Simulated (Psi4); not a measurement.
**A workflow on C2H4O2Si (SMILES C=C1O[SiH2]O1)**

Wanted: a geometry optimisation (singlet C2H4O2Si, wB97X-D/def2-SVPD), then a single-point energy (doublet C2H4O2Si+, U-wB97X-D/def2-SVPD), then a geometry optimisation (doublet C2H4O2Si+, U-wB97X-D/def2-SVPD), then a single-point energy (doublet C2H4O2Si−, U-wB97X-D/def2-SVPD), then a structure relaxation (doublet C2H4O2Si−, U-wB97X-D/def2-SVPD) of C2H4O2Si. 

Program for the calculation: Psi4 1.11.

## Step 1: The structure to begin with

The species is C2H4O2Si (9 atoms), meant as a singlet with charge 0. As SMILES, `C=C1O[SiH2]O1`. The shape is that of a PBE0-D4/def2-TZVP optimisation. The run starts from this shape.

Bond lengths: C1–C2 1.319 Å, C2–O3 1.381 Å, O3–Si4 1.676 Å, C2–O5 1.381 Å, Si4–O5 1.676 Å, C1–H6 1.079 Å, C1–H7 1.079 Å, Si4–H8 1.478 Å, Si4–H9 1.478 Å. Some angles: C1–C2–O3 128.1°, C1–C2–O5 128.1°, O3–C2–O5 103.9°, C2–O3–Si4 87.6°, O3–Si4–O5 80.9°, C2–O5–Si4 87.6°, C2–C1–H6 119.7°, C2–C1–H7 119.7°, O3–Si4–H8 115.3°, O3–Si4–H9 115.3°.

## Step 2: A geometry optimisation at wB97X-D/def2-SVPD (density fitting) (run 1)

c2h4o2si.xyz

```xyz
9
C2H4O2Si
C      0.527300     1.358500    -1.129600
C      0.157300     0.383100    -0.322900
O     -0.585200     0.473600     0.838200
Si    -0.440000    -1.190500     0.978300
O      0.421700    -0.967300    -0.442100
H      0.243100     2.374800    -0.904500
H      1.111300     1.132600    -2.008400
H     -1.701100    -1.949600     0.840800
H      0.354100    -1.661500     2.132900
```

job.py

```python
import psi4

psi4.set_memory(1600000000)
psi4.set_num_threads(1)
psi4.core.set_output_file('output.dat', False)

with open('c2h4o2si.xyz') as f:
    atoms = ''.join(f.readlines()[2:])
mol = psi4.geometry('0 1\n' + atoms + 'symmetry c1')

psi4.set_options(dict(reference='rks'))

result = psi4.optimize('wb97x-d/def2-SVPD')
print('E =', round(result, 9))
print(mol.to_string(dtype='xyz', units='Angstrom'))
```

Started as:

```
$ python job.py
```

output.dat:

```text
gradient() will perform analytic gradient computation.

   => Loading Basis Set <=

    Name: DEF2-SVPD
    Role: ORBITAL
    Keyword: BASIS

   => WB97X-D: Empirical Dispersion <=

    Chai and Head-Gordon Dispersion Correction

        s6 =       1.000000

         ---------------------------------------------------------
                                   SCF
                              RKS Reference
                        1 Threads,   1525 MiB Core
         ---------------------------------------------------------

  ==> Geometry <==

    Molecular point group: c1
    Full point group: C1

    Geometry (in Angstrom), charge = 0, multiplicity = 1:

       Center              X                  Y                   Z               Mass
    ------------   -----------------  -----------------  -----------------  -----------------
         C            0.603464845252     1.590420258166    -1.315248290795    12.000000000000
         C            0.233464845252     0.615020258166    -0.508548290795    12.000000000000
         O           -0.509035154748     0.705520258166     0.652551709205    15.994914619570
[... 5 lines of this table left out ...]
         H            0.430264845252    -1.429579741834     1.947251709205     1.007825032230

  Running in c1 symmetry.

  Rotational constants: A =      0.39568  B =      0.12265  C =      0.09687 [cm^-1]
  Rotational constants: A =  11862.05389  B =   3677.05820  C =   2904.09878 [MHz]
  Nuclear repulsion =  231.128958171019377

  Charge       = 0
  Multiplicity = 1
  Electrons    = 46
  Nalpha       = 23
  Nbeta        = 23

  ==> Algorithm <==

  SCF Algorithm Type is DF.
  DIIS enabled.
  MOM disabled.
  Fractional occupation disabled.
  Guess Type is SAD.
  Energy threshold   = 1.00e-08
  Density threshold  = 1.00e-08
  Integral threshold = 1.00e-12

  ==> Primary Basis <==

  Basis Set: DEF2-SVPD
    Blend: DEF2-SVPD
    Number of shells: 60
    Number of basis functions: 142
    Number of Cartesian functions: 152
    Spherical Harmonics?: true
    Max angular momentum: 2

  ==> DFT Potential <==

   => LibXC <=

    Version 7.1.2

   => Composite Functional: WB97X-D <=

    wB97X-D Hyb-GGA Exchange-Correlation Functional

    Deriv               =              1
    GGA                 =           TRUE
    Meta                =          FALSE

    Exchange Hybrid     =           TRUE
    MP2 Hybrid          =          FALSE

   => Exchange-Correlation Functionals <=

    1.0000   wB97X-D range-separated functional

   => Exact (HF) Exchange <=

    0.7780            HF,LR [omega = 0.2000]
    0.2220               HF

   => LibXC Density Thresholds  <==

    XC_HYB_GGA_XC_WB97X_D:  1.00E-14

   => Molecular Quadrature <=

    Radial Scheme          =       TREUTLER
    Pruning Scheme         =           NONE
    Nuclear Scheme         =       TREUTLER

    Blocking Scheme        =         OCTREE
    BS radius alpha        =              1
    Pruning alpha          =              1
    Radial Points          =             75
    Spherical Points       =            302
    Total Points           =         194602
    Total Blocks           =           1502
    Max Points             =            256
    Max Functions          =            141
    Weights Tolerance      =       1.00E-15

   => Loading Basis Set <=

    Name: (DEF2-SVPD AUX)
    Role: JKFIT
    Keyword: DF_BASIS_SCF

  ==> Integral Setup <==

  DFHelper Memory: AOs need 0.231 GiB; user supplied 0.422 GiB.
  SCF_SUBTYPE=INCORE selected. In-core MEM_DF algorithm will be used.
  Using in-core AOs.

  ==> MemDFJK: Density-Fitted J/K Matrices <==

    J tasked:                   Yes
    K tasked:                   Yes
    wK tasked:                  Yes
    Omega:                2.000E-01
    Memory [MiB]:               432
    Algorithm:                 Core
    Schwarz Cutoff:           1E-12
    Mask sparsity (%):       0.9125
    Fitting Condition:        1E-10

   => Auxiliary Basis Set <=

  Basis Set: (DEF2-SVPD AUX)
    Blend: DEF2-UNIVERSAL-JKFIT
    Number of shells: 162
    Number of basis functions: 504
    Number of Cartesian functions: 599
    Spherical Harmonics?: true
    Max angular momentum: 4

  Cached 100.0% of DFT collocation blocks in 0.695 [GiB].

  Minimum eigenvalue in the overlap matrix is 5.4320082890E-05.
  Reciprocal condition number of the overlap matrix is 5.5752978177E-06.
    Using symmetric orthogonalization.

  ==> Pre-Iterations <==

  SCF Guess: Superposition of Atomic Densities via on-the-fly atomic UHF (no occupation information).

   -------------------------
    Irrep   Nso     Nmo
   -------------------------
     A        142     142
   -------------------------
    Total     142     142
   -------------------------

  ==> Iterations <==

                           Total Energy        Delta E     RMS |[F,P]|

[... 1 line left out ...]
   @DF-RKS iter   1:  -518.02059063598904   -1.80508e-01   5.08317e-03 DIIS/ADIIS
[... 2 lines left out ...]
   @DF-RKS iter   4:  -518.24212030669048   -2.18024e-03   1.60212e-04 DIIS/ADIIS
[... 2 lines left out ...]
   @DF-RKS iter   7:  -518.24243114887872   -2.91147e-06   3.65026e-06 DIIS
[... 2 lines left out ...]
   @DF-RKS iter  10:  -518.24243138899044   -7.79778e-10   3.42764e-08 DIIS
[... 27 lines left out ...]
    Final Occupation by Irrep:
[... 10 lines left out ...]
    One-Electron Energy =               -1171.4824649700385635
[... 2 lines left out ...]
    Empirical Dispersion Energy =          -0.0023939615175980
[... 16 lines left out ...]
 Dipole X            :         -0.5153734            0.2845604           -0.2308130
[... 76 lines left out ...]
    Weights Tolerance      =       1.00E-15
[... 54 lines left out ...]
	   Step    Total Energy     Delta E     Max Force     RMS Force      Max Disp      RMS Disp   ~
[... 140 lines left out ...]
                           Total Energy        Delta E     RMS |[F,P]|
[... 3 lines left out ...]
   @DF-RKS iter   2:  -518.24331663923044   -1.21686e-04   1.12395e-04 DIIS/ADIIS
[... 2 lines left out ...]
   @DF-RKS iter   5:  -518.24343481200913   -2.52401e-07   1.13915e-06 DIIS
[... 2 lines left out ...]
   @DF-RKS iter   8:  -518.24343483013411   -2.74781e-10   3.10122e-08 DIIS
[... 8 lines left out ...]
    Final Occupation by Irrep:
[... 10 lines left out ...]
    One-Electron Energy =               -1168.7366632088858296
[... 2 lines left out ...]
    Empirical Dispersion Energy =          -0.0023925746300842
[... 16 lines left out ...]
 Dipole X            :         -0.5402750            0.2862530           -0.2540219
[... 44 lines left out ...]
    Weights Tolerance      =       1.00E-15
[... 54 lines left out ...]
	   Step    Total Energy     Delta E     Max Force     RMS Force      Max Disp      RMS Disp
[... 91 lines left out ...]
                           Total Energy        Delta E     RMS |[F,P]|
[... 3 lines left out ...]
   @DF-RKS iter   2:  -518.24358575246345   -1.02402e-05   3.44578e-05 DIIS
[... 2 lines left out ...]
   @DF-RKS iter   5:  -518.24359585789796   -3.65009e-08   6.34767e-07 DIIS
[... 2 lines left out ...]
   @DF-RKS iter   8:  -518.24359586274556   -5.70708e-11   1.46894e-08 DIIS
[... 8 lines left out ...]
    Final Occupation by Irrep:
[... 10 lines left out ...]
    One-Electron Energy =               -1167.7547333177169548
[... 2 lines left out ...]
    Empirical Dispersion Energy =          -0.0023905766041598
[... 16 lines left out ...]
 Dipole X            :         -0.5531522            0.2847309           -0.2684213
[... 44 lines left out ...]
    Weights Tolerance      =       1.00E-15
[... 54 lines left out ...]
	   Step    Total Energy     Delta E     Max Force     RMS Force      Max Disp      RMS Disp
[... 91 lines left out ...]
                           Total Energy        Delta E     RMS |[F,P]|
[... 3 lines left out ...]
   @DF-RKS iter   2:  -518.24360098164436   -1.01728e-07   3.22111e-06 DIIS
[... 2 lines left out ...]
   @DF-RKS iter   5:  -518.24360107357654   -5.61613e-10   6.72884e-08 DIIS
[... 2 lines left out ...]
  Energy and wave function converged.
[... 16 lines left out ...]
    Nuclear Repulsion Energy =            229.1947551853707807
[... 2 lines left out ...]
    DFT Exchange-Correlation Energy =     -35.6658865188292609
[... 2 lines left out ...]
    Total Energy =                       -518.2436010736415710
[... 16 lines left out ...]
 Dipole Z            :          1.2113509           -0.6220687            0.5892822
[... 92 lines left out ...]
	Measures of convergence in internal coordinates in au.
[... 76 lines left out ...]
    Weights Tolerance      =       1.00E-15
[... 22 lines left out ...]
   @DF-RKS iter   1:  -518.24360223719350    6.24879e-05   1.13754e-06 DIIS
[... 2 lines left out ...]
   @DF-RKS iter   4:  -518.24360225437476   -2.33854e-10   6.69029e-08 DIIS
[... 2 lines left out ...]
  Energy and wave function converged.
[... 17 lines left out ...]
    Virtual:

      24A      0.026118    25A      0.075418    26A      0.079904
      27A      0.108966    28A      0.111321    29A      0.133945
      30A      0.155082    31A      0.161899    32A      0.171630
[... 36 lines of this table left out ...]
     141A      3.543956   142A      3.793715

    Final Occupation by Irrep:
              A
    DOCC [    23 ]
    NA   [    23 ]
    NB   [    23 ]

  @DF-RKS Final Energy:  -518.24360225442967

   => Energetics <=

    Nuclear Repulsion Energy =            229.1992187708708570
    One-Electron Energy =               -1167.7067258862273320
    Two-Electron Energy =                 455.9322717814159205
    DFT Exchange-Correlation Energy =     -35.6659762825311759
    Empirical Dispersion Energy =          -0.0023906379579623
    VV10 Nonlocal Energy =                  0.0000000000000000
    Total Energy =                       -518.2436022544296748

Computation Completed

Properties will be evaluated at   0.000000,   0.000000,   0.000000 [a0]

Properties computed using the SCF density matrix

 Multipole Moments:

 ------------------------------------------------------------------------------------
     Multipole            Electronic (a.u.)      Nuclear  (a.u.)        Total (a.u.)
 ------------------------------------------------------------------------------------

 L = 1.  Multiply by 2.5417464519 to convert [e a0] to [Debye]
 Dipole X            :         -0.5567247            0.2856108           -0.2711139
 Dipole Y            :         -1.4674829            0.7531511           -0.7143317
 Dipole Z            :          1.2136524           -0.6229662            0.5906862
 Magnitude           :                                                    0.9657550

 ------------------------------------------------------------------------------------

	total time  =          8 seconds =       0.13 minutes

         ------------------------------------------------------------
                                   SCF GRAD
         ------------------------------------------------------------

  ==> Geometry <==

    Molecular point group: c1
    Full point group: C1

    Geometry (in Angstrom), charge = 0, multiplicity = 1:

       Center              X                  Y                   Z               Mass
    ------------   -----------------  -----------------  -----------------  -----------------
         C            0.608357296257     1.603159796825    -1.325738772333    12.000000000000
         C            0.236190740737     0.622338539291    -0.514623802476    12.000000000000
         O           -0.505277559040     0.713854050652     0.644579330689    15.994914619570
[... 5 lines of this table left out ...]
         H            0.430842399272    -1.441404885551     1.960998317501     1.007825032230

  Nuclear repulsion =  229.199218770870857

   => Molecular Quadrature <=

    Radial Scheme          =       TREUTLER
    Pruning Scheme         =           NONE
    Nuclear Scheme         =       TREUTLER

    Blocking Scheme        =         OCTREE
    BS radius alpha        =              1
    Pruning alpha          =              1
    Radial Points          =             75
    Spherical Points       =            302
    Total Points           =         194656
    Total Blocks           =           1500
    Max Points             =            256
    Max Functions          =            141
    Weights Tolerance      =       1.00E-15

  -Total Gradient:
     Atom            X                  Y                   Z
    ------   -----------------  -----------------  -----------------
       1       -0.000055622551    -0.000143444330     0.000118024266
       2       -0.000060692502    -0.000164608913     0.000136948326
       3       -0.000052990373    -0.000161256126     0.000119827763
[... 5 lines of this table left out ...]
       9       -0.000094502449    -0.000195818687     0.000146056090

	total time  =          5 seconds =       0.08 minutes

    			-----------------------------------------

    			 OPTKING 3.0: for geometry optimizations

    			        with contributions from

    			-----------------------------------------

	                            ===> Fragment 1 <==

	 Z (Atomic Numbers)          Masses                          Geom
	       6.000000            12.000000          1.14962868  3.02953295 -2.50528319
	       6.000000            12.000000          0.44633581  1.17604940 -0.97249804
	       8.000000            15.994915         -0.95483620  1.34898865  1.21807840
[... 5 lines of this table left out ...]
	       1.000000             1.007825          0.81417414 -2.72386047  3.70574975

	 - Coordinate -           - BOHR/RAD -       - ANG/DEG -
	 R(1,2)           =         2.505884           1.326056
	 R(1,6)           =         2.053570           1.086702
	 R(1,7)           =         2.053570           1.086702
[... 48 lines of this table left out ...]
	 D(5,2,4,9)       =         1.570767          89.998316

	        --- Internal Coordinate Step in ANG or DEG, aJ/ANG or AJ/DEG ---
	-------------------------------------------------------------------------------
	           Coordinate      Previous         Force          Change          New
	           ----------      --------        ------          ------        ------
	               R(1,2)       1.32606       -0.00002        0.00001       1.32607
	               R(1,6)       1.08670        0.00019        0.00003       1.08673
	               R(1,7)       1.08670        0.00019        0.00003       1.08673
[... 48 lines of this table left out ...]
	           D(5,2,4,9)      89.99832        0.00000        0.00041      89.99872
	-------------------------------------------------------------------------------

	                                 ==> Convergence Check <==

	Measures of convergence in internal coordinates in au.

	Criteria marked as inactive (o), active & met (*), and active & unmet ( ).

	----------------------------------------------------------------------------------------------
	   Step    Total Energy     Delta E     Max Force     RMS Force      Max Disp      RMS Disp
	----------------------------------------------------------------------------------------------
	  Convergence Criteria     1.00e-06 *    3.00e-04 *             o    1.20e-03 *             o
	----------------------------------------------------------------------------------------------
	     5    -518.24360225   -1.18e-06      5.15e-05 *    1.28e-05 o    8.08e-04 *    1.83e-04 o  ~
	----------------------------------------------------------------------------------------------

Next Geometry in Ang
	Fragment 1 (Ang)

	    C   0.6083254792   1.6030622649  -1.3256537556
	    C   0.2361405500   0.6222320093  -0.5145425598
	    O  -0.5053238439   0.7137842796   0.6446388739
[... 5 lines of this table left out ...]
	    H   0.4312369953  -1.4410514217   1.9609086000

    Final optimized geometry and variables:
    Molecular point group: c1
    Full point group: C1

    Geometry (in Angstrom), charge = 0, multiplicity = 1:

    C            0.608357296257     1.603159796825    -1.325738772333
    C            0.236190740737     0.622338539291    -0.514623802476
    O           -0.505277559040     0.713854050652     0.644579330689
[... 5 lines of this table left out ...]
    H            0.430842399272    -1.441404885551     1.960998317501

[set-up sections that repeat, and orbital energies of the middle runs, are left out above]
```

The script printed:

```text
Some dependencies such as QCElemental have not yet finished migration to pydantic v2. If issues are encountered please downgrade pydantic or upgrade QCElemental as appropriate
Inverting a small eigenvalue. System may include redundancies
Smallest inverted value is 1.135e-09.
Inverting a small eigenvalue. System may include redundancies
Smallest inverted value is 6.500e-10.
Inverting a small eigenvalue. System may include redundancies
Smallest inverted value is 3.094e-10.
	Unable to completely converge to displaced geometry.
	RMS(dx):  3.396e-06 	Max(dx):  6.920e-06 	RMS(dq):  2.344e-06
	Previous geometry is closer to target in internal coordinates, so using that one.

	Best geometry has RMS(Delta(q)) = 2.34e-06

Inverting a small eigenvalue. System may include redundancies
Smallest inverted value is 1.924e-10.
	Unable to completely converge to displaced geometry.
	RMS(dx):  2.246e-06 	Max(dx):  7.254e-06 	RMS(dq):  1.943e-06
	Previous geometry is closer to target in internal coordinates, so using that one.

	Best geometry has RMS(Delta(q)) = 1.51e-06

Inverting a small eigenvalue. System may include redundancies
Smallest inverted value is 1.073e-10.
	Unable to completely converge to displaced geometry.
	RMS(dx):  2.026e-06 	Max(dx):  4.126e-06 	RMS(dq):  1.591e-06
	Previous geometry is closer to target in internal coordinates, so using that one.

	Best geometry has RMS(Delta(q)) = 1.59e-06

Optimizer: Optimization complete!
E = -518.243602254
9
0 1 C2H4O2Si
C                     0.608357296257     1.603159796825    -1.325738772333
C                     0.236190740737     0.622338539291    -0.514623802476
O                    -0.505277559040     0.713854050652     0.644579330689
Si                   -0.370975078733    -0.977504646295     0.808322707729
O                     0.500801310899    -0.725798480122    -0.634658619085
H                     0.320896678326     2.625820607044    -1.096712314677
H                     1.196488136839     1.372885545945    -2.210045295492
H                    -1.634915601099    -1.731120386622     0.662391618948
H                     0.430842399272    -1.441404885551     1.960998317501
```

Run time: 76 s. Hardware: 1 thread of Intel Xeon Platinum 8375C at 2.90GHz (Ice Lake), shared host; peak memory 1.3 GiB.

The path in brief:

| step | energy from the first frame kept (eV) | largest force (eV/Å) |
| --- | --- | --- |
| 0 | 0.0000 | 1.4527 |
| 1 | -0.0273 | 0.5483 |
| 2 | -0.0317 | 0.0475 |
| 3 | -0.0318 | 0.0173 |
| 4 | -0.0319 | 0.0135 |

After the run. Bond lengths: C1–C2 1.326 Å, C2–O3 1.379 Å, O3–Si4 1.705 Å, C2–O5 1.379 Å, Si4–O5 1.705 Å, C1–H6 1.087 Å, C1–H7 1.087 Å, Si4–H8 1.479 Å, Si4–H9 1.479 Å. Some angles: C1–C2–O3 128.0°, C1–C2–O5 128.0°, O3–C2–O5 104.0°, C2–O3–Si4 88.4°, O3–Si4–O5 79.2°, C2–O5–Si4 88.4°, C2–C1–H6 119.5°, C2–C1–H7 119.5°, O3–Si4–H8 115.4°, O3–Si4–H9 115.4°.

## Step 3: The doublet cation: the energy at U-wB97X-D/def2-SVPD (density fitting) (run 2)

job.inp

```
memory 1600 mb

molecule {
  1 2
  C      0.532192     1.371240    -1.140090
  C      0.160026     0.390418    -0.328976
  O     -0.581442     0.481934     0.830228
  Si    -0.447140    -1.209425     0.993971
  O      0.424636    -0.957719    -0.449010
  H      0.244732     2.393900    -0.911064
  H      1.120323     1.140965    -2.024397
  H     -1.711080    -1.963041     0.848040
  H      0.354678    -1.673325     2.146647
  units angstrom
  symmetry c1
}

set basis def2-SVPD
set reference uks

E = energy("wb97x-d")
```

Started as:

```
$ psi4 -i job.inp -o job.out -n 1
```

job.out, cut to the lines that bear on the results:

```text
[...]
  Running in c1 symmetry.
[...]
  Nuclear repulsion =  229.199219686557143
[...]
  Multiplicity = 2
[...]
  Nalpha       = 23
  Nbeta        = 22
[...]
    Number of basis functions: 142
[...]
   @DF-UKS iter   1:  -517.76673320911425   -2.57077e-03   4.11096e-03 ADIIS/DIIS
[...]
   @DF-UKS iter  10:  -517.92016782219241   -6.94378e-08   3.54811e-07 DIIS
[...]
   @S^2 Observed:                7.549724165E-01
[...]
  @DF-UKS Final Energy:  -517.92016782219241
   => Energetics <=
    Nuclear Repulsion Energy =            229.1992196865571429
    One-Electron Energy =               -1156.7729671054385108
    Two-Electron Energy =                 445.1494321922240829
    DFT Exchange-Correlation Energy =     -35.4934619577507746
    Empirical Dispersion Energy =          -0.0023906377844414
    VV10 Nonlocal Energy =                  0.0000000000000000
    Total Energy =                       -517.9201678221924112
[...]
```

Wall time 20 s (1 thread of Intel Xeon Platinum 8375C at 2.90GHz (Ice Lake), shared host); peak memory 1.2 GiB.

(Continued in part 2 of 3.)
